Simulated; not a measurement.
# A Li vacancy in antifluorite Li2Se, 95 atoms, charge −1, part 2 of 2

PAW. Earlier steps stand in the parts before.

## (3) HSE06 on the final geometry

in.yaml

```yaml
crystal:
  lattice:
    - [11.894604, 0.000000, 0.000000]
    - [0.000000, 11.894604, 0.000000]
    - [0.000000, 0.000000, 11.894604]
  atoms:
    - { symbol: Li, position: [0.374966, 0.125002, 0.125052] }
    - { symbol: Li, position: [0.374725, 0.124997, 0.625153] }
    - { symbol: Li, position: [0.374778, 0.624945, 0.125319] }
    - { symbol: Li, position: [0.874751, 0.125005, 0.124970] }
    - { symbol: Li, position: [0.874774, 0.124913, 0.625028] }
    - { symbol: Li, position: [0.874816, 0.625056, 0.125011] }
    - { symbol: Li, position: [0.874758, 0.625103, 0.625023] }
    - { symbol: Li, position: [0.125190, 0.375750, 0.126151] }
    - { symbol: Li, position: [0.125109, 0.374964, 0.627893] }
    - { symbol: Li, position: [0.125325, 0.874425, 0.124071] }
    - { symbol: Li, position: [0.124674, 0.874795, 0.622477] }
    - { symbol: Li, position: [0.624277, 0.375398, 0.123976] }
    - { symbol: Li, position: [0.624524, 0.375203, 0.622419] }
    - { symbol: Li, position: [0.624182, 0.874370, 0.126011] }
    - { symbol: Li, position: [0.624575, 0.874835, 0.627725] }
    - { symbol: Li, position: [0.125327, 0.126063, 0.375764] }
    - { symbol: Li, position: [0.125326, 0.123769, 0.874432] }
    - { symbol: Li, position: [0.124816, 0.627673, 0.375182] }
    - { symbol: Li, position: [0.124834, 0.622293, 0.875136] }
    - { symbol: Li, position: [0.624256, 0.123946, 0.375496] }
    - { symbol: Li, position: [0.624047, 0.126077, 0.874495] }
    - { symbol: Li, position: [0.624604, 0.622487, 0.375141] }
    - { symbol: Li, position: [0.624507, 0.627588, 0.874705] }
    - { symbol: Li, position: [0.124765, 0.125471, 0.125439] }
    - { symbol: Li, position: [0.125580, 0.125205, 0.625307] }
    - { symbol: Li, position: [0.125638, 0.625319, 0.125355] }
    - { symbol: Li, position: [0.139672, 0.625187, 0.625547] }
    - { symbol: Li, position: [0.625185, 0.125158, 0.125203] }
    - { symbol: Li, position: [0.624519, 0.125249, 0.625342] }
    - { symbol: Li, position: [0.624581, 0.625173, 0.125373] }
    - { symbol: Li, position: [0.611058, 0.625118, 0.625189] }
    - { symbol: Li, position: [0.377413, 0.375310, 0.375197] }
    - { symbol: Li, position: [0.372506, 0.374998, 0.875132] }
    - { symbol: Li, position: [0.372368, 0.874881, 0.375087] }
    - { symbol: Li, position: [0.377071, 0.874959, 0.874804] }
    - { symbol: Li, position: [0.875815, 0.375663, 0.375723] }
    - { symbol: Li, position: [0.873732, 0.375527, 0.874565] }
    - { symbol: Li, position: [0.873839, 0.874428, 0.375793] }
    - { symbol: Li, position: [0.875820, 0.874410, 0.874568] }
    - { symbol: Li, position: [0.374852, 0.375757, 0.125238] }
    - { symbol: Li, position: [0.375077, 0.389773, 0.625324] }
    - { symbol: Li, position: [0.374987, 0.874672, 0.125397] }
    - { symbol: Li, position: [0.374829, 0.861274, 0.625042] }
    - { symbol: Li, position: [0.874959, 0.374893, 0.125381] }
    - { symbol: Li, position: [0.875011, 0.375854, 0.625308] }
    - { symbol: Li, position: [0.875018, 0.875412, 0.125206] }
    - { symbol: Li, position: [0.874873, 0.874709, 0.625378] }
    - { symbol: Li, position: [0.374966, 0.125234, 0.375883] }
    - { symbol: Li, position: [0.374873, 0.125297, 0.874711] }
    - { symbol: Li, position: [0.374934, 0.625280, 0.389512] }
    - { symbol: Li, position: [0.374914, 0.625156, 0.861304] }
    - { symbol: Li, position: [0.874913, 0.125189, 0.375043] }
    - { symbol: Li, position: [0.875103, 0.125215, 0.875542] }
    - { symbol: Li, position: [0.875044, 0.625221, 0.375996] }
    - { symbol: Li, position: [0.874952, 0.625256, 0.874681] }
    - { symbol: Li, position: [0.125882, 0.376094, 0.376244] }
    - { symbol: Li, position: [0.123371, 0.373612, 0.876997] }
    - { symbol: Li, position: [0.123389, 0.876961, 0.373644] }
    - { symbol: Li, position: [0.125799, 0.874069, 0.874404] }
    - { symbol: Li, position: [0.626655, 0.373689, 0.373721] }
    - { symbol: Li, position: [0.623975, 0.376215, 0.874339] }
    - { symbol: Li, position: [0.624251, 0.874471, 0.376194] }
    - { symbol: Li, position: [0.626596, 0.876732, 0.876623] }
    - { symbol: Se, position: [0.000083, 0.000016, 0.000258] }
    - { symbol: Se, position: [0.998672, 0.001113, 0.499740] }
    - { symbol: Se, position: [0.998747, 0.499688, 0.001488] }
    - { symbol: Se, position: [0.001003, 0.500684, 0.500723] }
    - { symbol: Se, position: [0.500259, 0.001216, 0.001221] }
    - { symbol: Se, position: [0.499502, 0.999176, 0.500660] }
    - { symbol: Se, position: [0.499326, 0.500484, 0.999239] }
    - { symbol: Se, position: [0.505188, 0.494718, 0.494756] }
    - { symbol: Se, position: [0.249527, 0.249006, 0.001437] }
    - { symbol: Se, position: [0.250494, 0.251124, 0.500594] }
    - { symbol: Se, position: [0.250454, 0.749585, 0.999300] }
    - { symbol: Se, position: [0.244443, 0.755622, 0.494723] }
    - { symbol: Se, position: [0.749629, 0.250168, 0.000101] }
    - { symbol: Se, position: [0.750970, 0.248941, 0.499683] }
    - { symbol: Se, position: [0.750938, 0.750520, 0.001199] }
    - { symbol: Se, position: [0.748885, 0.749649, 0.500597] }
    - { symbol: Se, position: [0.249561, 0.001362, 0.248910] }
    - { symbol: Se, position: [0.250394, 0.999042, 0.749756] }
    - { symbol: Se, position: [0.250351, 0.500721, 0.251067] }
    - { symbol: Se, position: [0.244698, 0.494611, 0.755794] }
    - { symbol: Se, position: [0.749729, 0.999992, 0.250113] }
    - { symbol: Se, position: [0.750908, 0.001364, 0.750684] }
    - { symbol: Se, position: [0.751092, 0.499801, 0.249003] }
    - { symbol: Se, position: [0.748819, 0.500561, 0.749738] }
    - { symbol: Se, position: [0.999868, 0.250189, 0.250277] }
    - { symbol: Se, position: [0.998784, 0.248881, 0.750718] }
    - { symbol: Se, position: [0.998796, 0.750555, 0.248999] }
    - { symbol: Se, position: [0.000900, 0.749575, 0.749728] }
    - { symbol: Se, position: [0.500330, 0.249008, 0.248968] }
    - { symbol: Se, position: [0.499257, 0.251210, 0.749848] }
    - { symbol: Se, position: [0.499539, 0.749658, 0.251191] }
    - { symbol: Se, position: [0.505069, 0.755374, 0.755667] }
  symmetry: { detect: false }
kpoints:
  mp_grid: { grid: [1, 1, 1], shift: [0.25, 0.25, 0.25] }
hamiltonian:
  xc: hse06
total_charge: -1
scf:
  occupations: { method: fermi_dirac, width: 0.01 }
output:
  forces: true
  eigenvalues: true
  populations: true
  charged_corrections: { epsilon: 8 }
  eigenstates: { kpoints: [[0.25, 0.25, 0.25]], e_range: [-6.0, 6.0], localisation: true }
```

Launch:

```
> dft run in.yaml --threads 8 --pin off --max-ram 118750MiB --runs-dir r --events-out ev --progress --plain --backend cuda --devices 0, --max-vram 170GiB
```

The log of this run was not kept. Its report gave:

| item | value |
| --- | --- |
| plane waves | 32987 |
| k points | 1 |
| bands | 446 |
| electrons | 702 |
| SCF iterations | 18 |
| outer exchange loops | 2 |
| free energy (eV) | -188080.9398 |
| E at zero smearing (eV) | -188080.9398 |
| Fermi energy (eV) | 5.070 |
| largest force (eV/Å) | 0.032 on atom 81 |
| monopole term (eV) | 0.215 |

It took 35 s on 1 × NVIDIA GB200 with 8 threads of Arm Neoverse-V2, shared host; peak host memory 5.4 GiB.

Top filled level 2.884 eV, lowest empty level 7.261 eV: 4.38 eV apart at the single k point (¼, ¼, ¼).

Frontier states and how far they spread:

| level (eV) | spin | filling | atoms sharing it | main element | its share | largest atom |
| --- | --- | --- | --- | --- | --- | --- |
| -0.26 | both | 2.00 | 11.7 | Se | 0.74 | Se95 (0.26) |
| -0.21 | both | 2.00 | 32.1 | Se | 0.75 | Se75 (0.10) |
| -0.21 | both | 2.00 | 32.1 | Se | 0.75 | – |
| 0.00 | both | 2.00 | 37.2 | Se | 0.78 | – |
| 0.00 | both | 2.00 | 36.9 | Se | 0.78 | – |
| 4.38 | both | 0.00 | 89.3 | Li | 0.76 | – |
| 4.38 | both | 0.00 | 89.5 | Li | 0.76 | – |
| 4.38 | both | 0.00 | 89.5 | Li | 0.76 | – |

Forces by HSE06 reach 0.03 eV/Å at most on these atoms (on Se81).

## (4) The band

in.yaml

```yaml
crystal:
  lattice:
    - [11.894604, 0.000000, 0.000000]
    - [0.000000, 11.894604, 0.000000]
    - [0.000000, 0.000000, 11.894604]
  atoms:
    - { symbol: Li, position: [0.374966, 0.125002, 0.125052] }
    - { symbol: Li, position: [0.374725, 0.124997, 0.625153] }
    - { symbol: Li, position: [0.374778, 0.624945, 0.125319] }
    - { symbol: Li, position: [0.874751, 0.125005, 0.124970] }
    # ... 26 atom lines left out here ...
    - { symbol: Li, position: [0.611058, 0.625118, 0.625189] }
    # ... 9 atom lines left out here ...
    - { symbol: Li, position: [0.375077, 0.389773, 0.625324] }
    # ... 1 atom line left out here ...
    - { symbol: Li, position: [0.374829, 0.861274, 0.625042] }
    # ... 6 atom lines left out here ...
    - { symbol: Li, position: [0.374934, 0.625280, 0.389512] }
    - { symbol: Li, position: [0.374914, 0.625156, 0.861304] }
    # ... 19 atom lines left out here ...
    - { symbol: Se, position: [0.505188, 0.494718, 0.494756] }
    # ... 3 atom lines left out here ...
    - { symbol: Se, position: [0.244443, 0.755622, 0.494723] }
    # ... 7 atom lines left out here ...
    - { symbol: Se, position: [0.244698, 0.494611, 0.755794] }
    # ... 11 atom lines left out here ...
    - { symbol: Se, position: [0.505069, 0.755374, 0.755667] }
  symmetry: { detect: false }
kpoints:
  mp_grid: { grid: [1, 1, 1], shift: [0.25, 0.25, 0.25] }
hamiltonian:
  xc: pbesol
total_charge: -1
scf:
  occupations: { method: fermi_dirac, width: 0.01 }
neb:
  images: 5
  f_tol: 0.06
  max_iterations: 90
  relax_end_points: true
  final_atoms:
    - { symbol: Li, position: [0.374966, 0.125002, 0.125052] }
    - { symbol: Li, position: [0.374725, 0.124997, 0.625153] }
    - { symbol: Li, position: [0.374778, 0.624945, 0.125319] }
    - { symbol: Li, position: [0.874751, 0.125005, 0.124970] }
    # ... 26 atom lines left out here ...
    - { symbol: Li, position: [0.611058, 0.625118, 0.625189] }
    # ... 9 atom lines left out here ...
    - { symbol: Li, position: [0.375000, 0.625000, 0.625000] }
    # ... 1 atom line left out here ...
    - { symbol: Li, position: [0.374829, 0.861274, 0.625042] }
    # ... 6 atom lines left out here ...
    - { symbol: Li, position: [0.374934, 0.625280, 0.389512] }
    - { symbol: Li, position: [0.374914, 0.625156, 0.861304] }
    # ... 19 atom lines left out here ...
    - { symbol: Se, position: [0.505188, 0.494718, 0.494756] }
    # ... 3 atom lines left out here ...
    - { symbol: Se, position: [0.244443, 0.755622, 0.494723] }
    # ... 7 atom lines left out here ...
    - { symbol: Se, position: [0.244698, 0.494611, 0.755794] }
    # ... 11 atom lines left out here ...
    - { symbol: Se, position: [0.505069, 0.755374, 0.755667] }
```

Launch:

```
> dft run in.yaml --threads 8 --pin off --max-ram 118750MiB --runs-dir r --events-out ev --progress --plain --backend cuda --devices 0, --max-vram 170GiB
```

The log of this run was not kept. Its report gave:

| item | value |
| --- | --- |
| plane waves | 32987 |
| k points | 1 |
| bands | 446 |
| electrons | 702 |
| SCF iterations of the last step | 6 |
| free energy (eV) | -186477.2860 |
| E at zero smearing (eV) | -186477.2860 |
| Fermi energy (eV) | 5.118 |
| largest force (eV/Å) | 0.010 on atom 75 |

It took 22 s on 1 × NVIDIA GB200 with 8 threads of Arm Neoverse-V2, shared host; peak host memory 3.1 GiB.

Images of the final band:

| image | path (Å) | energy (eV) | Li41: x | y | z (Å) |
| --- | --- | --- | --- | --- | --- |
| 0 | 0.00 | 0.000 | 4.461 | 4.641 | 7.440 |
| 1 | 0.47 | 0.081 | 4.461 | 5.045 | 7.438 |
| 2 | 0.94 | 0.238 | 4.460 | 5.492 | 7.437 |
| 3 | 1.41 | 0.309 | 4.460 | 5.948 | 7.437 |
| 4 | 1.88 | 0.238 | 4.459 | 6.404 | 7.436 |
| 5 | 2.35 | 0.082 | 4.458 | 6.850 | 7.435 |
| 6 | 2.82 | 0.000 | 4.457 | 7.255 | 7.435 |

At the highest image the nearest atoms to Li41 are Se83 at 2.35 Å, Se71 at 2.35 Å, Li13 at 3.27 Å, Li33 at 3.27 Å, Li50 at 3.27 Å.

The barrier read from these images is 0.31 eV, at the single k point (¼, ¼, ¼) in a cell of 95 atoms.

## (5) Single point with HSE06

in.yaml

```yaml
crystal:
  lattice:
    - [11.894604, 0.000000, 0.000000]
    - [0.000000, 11.894604, 0.000000]
    - [0.000000, 0.000000, 11.894604]
  atoms:
    - { symbol: Li, position: [0.374801, 0.124354, 0.125059] }
    - { symbol: Li, position: [0.374887, 0.135973, 0.625196] }
    - { symbol: Li, position: [0.374784, 0.625104, 0.125098] }
    - { symbol: Li, position: [0.874781, 0.125166, 0.125090] }
    - { symbol: Li, position: [0.874747, 0.124353, 0.625109] }
    - { symbol: Li, position: [0.874748, 0.625446, 0.125056] }
    - { symbol: Li, position: [0.874790, 0.625104, 0.625091] }
    - { symbol: Li, position: [0.125580, 0.375383, 0.126873] }
    - { symbol: Li, position: [0.130346, 0.373169, 0.628700] }
    - { symbol: Li, position: [0.124684, 0.875044, 0.125207] }
    - { symbol: Li, position: [0.125881, 0.874743, 0.623015] }
    - { symbol: Li, position: [0.623973, 0.375335, 0.123272] }
    - { symbol: Li, position: [0.618940, 0.372989, 0.621505] }
    - { symbol: Li, position: [0.624858, 0.875000, 0.124941] }
    - { symbol: Li, position: [0.623553, 0.874626, 0.627163] }
    - { symbol: Li, position: [0.124937, 0.125981, 0.375243] }
    - { symbol: Li, position: [0.125868, 0.123659, 0.873948] }
    - { symbol: Li, position: [0.125794, 0.625635, 0.376098] }
    - { symbol: Li, position: [0.119390, 0.628319, 0.880443] }
    - { symbol: Li, position: [0.623637, 0.123646, 0.376184] }
    - { symbol: Li, position: [0.624672, 0.125847, 0.874982] }
    - { symbol: Li, position: [0.630138, 0.628316, 0.369698] }
    - { symbol: Li, position: [0.623674, 0.625542, 0.873979] }
    - { symbol: Li, position: [0.124910, 0.125085, 0.125443] }
    - { symbol: Li, position: [0.126212, 0.125461, 0.623223] }
    - { symbol: Li, position: [0.125791, 0.624748, 0.127116] }
    - { symbol: Li, position: [0.130845, 0.627103, 0.628874] }
    - { symbol: Li, position: [0.625081, 0.125036, 0.125177] }
    - { symbol: Li, position: [0.623893, 0.125338, 0.627367] }
    - { symbol: Li, position: [0.624187, 0.624700, 0.123514] }
    - { symbol: Li, position: [0.619433, 0.626912, 0.621682] }
    - { symbol: Li, position: [0.378392, 0.373161, 0.380654] }
    - { symbol: Li, position: [0.371203, 0.372982, 0.869250] }
    - { symbol: Li, position: [0.372703, 0.874742, 0.376181] }
    - { symbol: Li, position: [0.376857, 0.874623, 0.873853] }
    - { symbol: Li, position: [0.876570, 0.375384, 0.375890] }
    - { symbol: Li, position: [0.872961, 0.375334, 0.874287] }
    - { symbol: Li, position: [0.874898, 0.875044, 0.374992] }
    - { symbol: Li, position: [0.874631, 0.874995, 0.875169] }
    - { symbol: Li, position: [0.374991, 0.374976, 0.125302] }
    - { symbol: Li, position: [0.374923, 0.500042, 0.625236] }
    - { symbol: Li, position: [0.374969, 0.875730, 0.125331] }
    - { symbol: Li, position: [0.374878, 0.864109, 0.625199] }
    - { symbol: Li, position: [0.875027, 0.374639, 0.125330] }
    - { symbol: Li, position: [0.874989, 0.374980, 0.625288] }
    - { symbol: Li, position: [0.874990, 0.874912, 0.125300] }
    - { symbol: Li, position: [0.875017, 0.875733, 0.625276] }
    - { symbol: Li, position: [0.372911, 0.125458, 0.376522] }
    - { symbol: Li, position: [0.377063, 0.125347, 0.874198] }
    - { symbol: Li, position: [0.378563, 0.627099, 0.381156] }
    - { symbol: Li, position: [0.371379, 0.626922, 0.869745] }
    - { symbol: Li, position: [0.875136, 0.125085, 0.375217] }
    - { symbol: Li, position: [0.874869, 0.125039, 0.875389] }
    - { symbol: Li, position: [0.876808, 0.624747, 0.376096] }
    - { symbol: Li, position: [0.873203, 0.624706, 0.874497] }
    - { symbol: Li, position: [0.126101, 0.374540, 0.376409] }
    - { symbol: Li, position: [0.119630, 0.371764, 0.880687] }
    - { symbol: Li, position: [0.125097, 0.874238, 0.375402] }
    - { symbol: Li, position: [0.126133, 0.876433, 0.874203] }
    - { symbol: Li, position: [0.630379, 0.371764, 0.369940] }
    - { symbol: Li, position: [0.623984, 0.374455, 0.874289] }
    - { symbol: Li, position: [0.623896, 0.876434, 0.376442] }
    - { symbol: Li, position: [0.624833, 0.874098, 0.875143] }
    - { symbol: Se, position: [0.999682, 0.000040, 0.000392] }
    - { symbol: Se, position: [0.999266, 0.000113, 0.499610] }
    - { symbol: Se, position: [0.997443, 0.500042, 0.002630] }
    - { symbol: Se, position: [0.001162, 0.500086, 0.501635] }
    - { symbol: Se, position: [0.500463, 0.999973, 0.000807] }
    - { symbol: Se, position: [0.498659, 0.000042, 0.501414] }
    - { symbol: Se, position: [0.498443, 0.500000, 0.998920] }
    - { symbol: Se, position: [0.514770, 0.500042, 0.485306] }
    - { symbol: Se, position: [0.249402, 0.248523, 0.001201] }
    - { symbol: Se, position: [0.247573, 0.250309, 0.497883] }
    - { symbol: Se, position: [0.249377, 0.751548, 0.001267] }
    - { symbol: Se, position: [0.247365, 0.749950, 0.497673] }
    - { symbol: Se, position: [0.750440, 0.249963, 0.000750] }
    - { symbol: Se, position: [0.750891, 0.248522, 0.499708] }
    - { symbol: Se, position: [0.750382, 0.750076, 0.000694] }
    - { symbol: Se, position: [0.750960, 0.751546, 0.499685] }
    - { symbol: Se, position: [0.249302, 0.000112, 0.249574] }
    - { symbol: Se, position: [0.251103, 0.000050, 0.748974] }
    - { symbol: Se, position: [0.251328, 0.500082, 0.251470] }
    - { symbol: Se, position: [0.235004, 0.500043, 0.765080] }
    - { symbol: Se, position: [0.750084, 0.000040, 0.249992] }
    - { symbol: Se, position: [0.750500, 0.999971, 0.750776] }
    - { symbol: Se, position: [0.752325, 0.500039, 0.247752] }
    - { symbol: Se, position: [0.748614, 0.500000, 0.748749] }
    - { symbol: Se, position: [0.999389, 0.250006, 0.249694] }
    - { symbol: Se, position: [0.998809, 0.248539, 0.750699] }
    - { symbol: Se, position: [0.999331, 0.750119, 0.249638] }
    - { symbol: Se, position: [0.998879, 0.751563, 0.750676] }
    - { symbol: Se, position: [0.500395, 0.248532, 0.249122] }
    - { symbol: Se, position: [0.502405, 0.250151, 0.752708] }
    - { symbol: Se, position: [0.500369, 0.751562, 0.249188] }
    - { symbol: Se, position: [0.502195, 0.749764, 0.752499] }
  symmetry: { detect: false }
kpoints:
  mp_grid: { grid: [1, 1, 1], shift: [0.25, 0.25, 0.25] }
hamiltonian:
  xc: hse06
total_charge: -1
scf:
  occupations: { method: fermi_dirac, width: 0.01 }
output:
  forces: true
  eigenvalues: true
  populations: true
  charged_corrections: { epsilon: 8 }
  eigenstates: { kpoints: [[0.25, 0.25, 0.25]], e_range: [-6.0, 6.0], localisation: true }
```

Launch:

```
> dft run in.yaml --threads 8 --pin off --max-ram 118750MiB --runs-dir r --events-out ev --progress --plain --backend cuda --devices 0, --max-vram 170GiB
```

Only the run's report was kept, not its log:

| item | value |
| --- | --- |
| plane waves | 32987 |
| k points | 1 |
| bands | 446 |
| electrons | 702 |
| SCF iterations | 18 |
| outer exchange loops | 2 |
| free energy (eV) | -188080.6184 |
| E at zero smearing (eV) | -188080.6184 |
| Fermi energy (eV) | 5.056 |
| largest force (eV/Å) | 0.058 on atom 71 |
| monopole term (eV) | 0.215 |

Wall time 39 s (1 × NVIDIA GB200 with 8 threads of Arm Neoverse-V2, shared host); peak host memory 5.4 GiB.

Spacing of the frontier levels at the single k point (¼, ¼, ¼): 4.34 eV (2.884 to 7.228 eV).

Frontier states and how far they spread:

| level (eV) | spin | filling | atoms sharing it | main element | its share | largest atom |
| --- | --- | --- | --- | --- | --- | --- |
| -0.27 | both | 2.00 | 46.0 | Se | 0.75 | – |
| -0.27 | both | 2.00 | 27.2 | Se | 0.75 | – |
| -0.20 | both | 2.00 | 34.4 | Se | 0.76 | – |
| -0.04 | both | 2.00 | 49.7 | Se | 0.78 | – |
| 0.00 | both | 2.00 | 44.8 | Se | 0.78 | – |
| 4.34 | both | 0.00 | 83.9 | Li | 0.77 | – |
| 4.39 | both | 0.00 | 88.4 | Li | 0.77 | – |
| 4.40 | both | 0.00 | 89.9 | Li | 0.77 | – |

## (6) Outcome

This closing draws on all 2 parts.

```
                   level         time  top filled to lowest empty (eV)
      PBEsol, relaxation  3.6 s (GPU)                             3.37
                   HSE06   35 s (GPU)                             4.38
HSE06, at the band's top   39 s (GPU)                             4.34
```

```
                   quantity                             value
                 relaxation  4 recorded steps, 0.48 eV gained
              largest shift                     0.19 Å (Li27)
barrier forwards, backwards                     0.31, 0.31 eV
                       jump                      Li by 2.61 Å
            band iterations                                 4
    top less start by HSE06                           0.32 eV
```

**What this shows.** Relaxation gains 0.48 eV, with shifts up to 0.19 Å (Li27). The PBEsol barrier is 0.31 eV forwards and 0.31 eV back, about 12 times kT at 300 K, without charge corrections. The cell's size and k points aren't converged for it. The top is a first-order saddle. On the same two geometries HSE06 gives 0.32 eV. At the same k points, PBEsol gives a spacing 1.01 eV smaller than the 4.38 eV of HSE06. In a defect cell this spacing can involve defect levels, so it need not be the gap. Spin–orbit coupling is left out, which matters for the band edges of the heavier elements here.
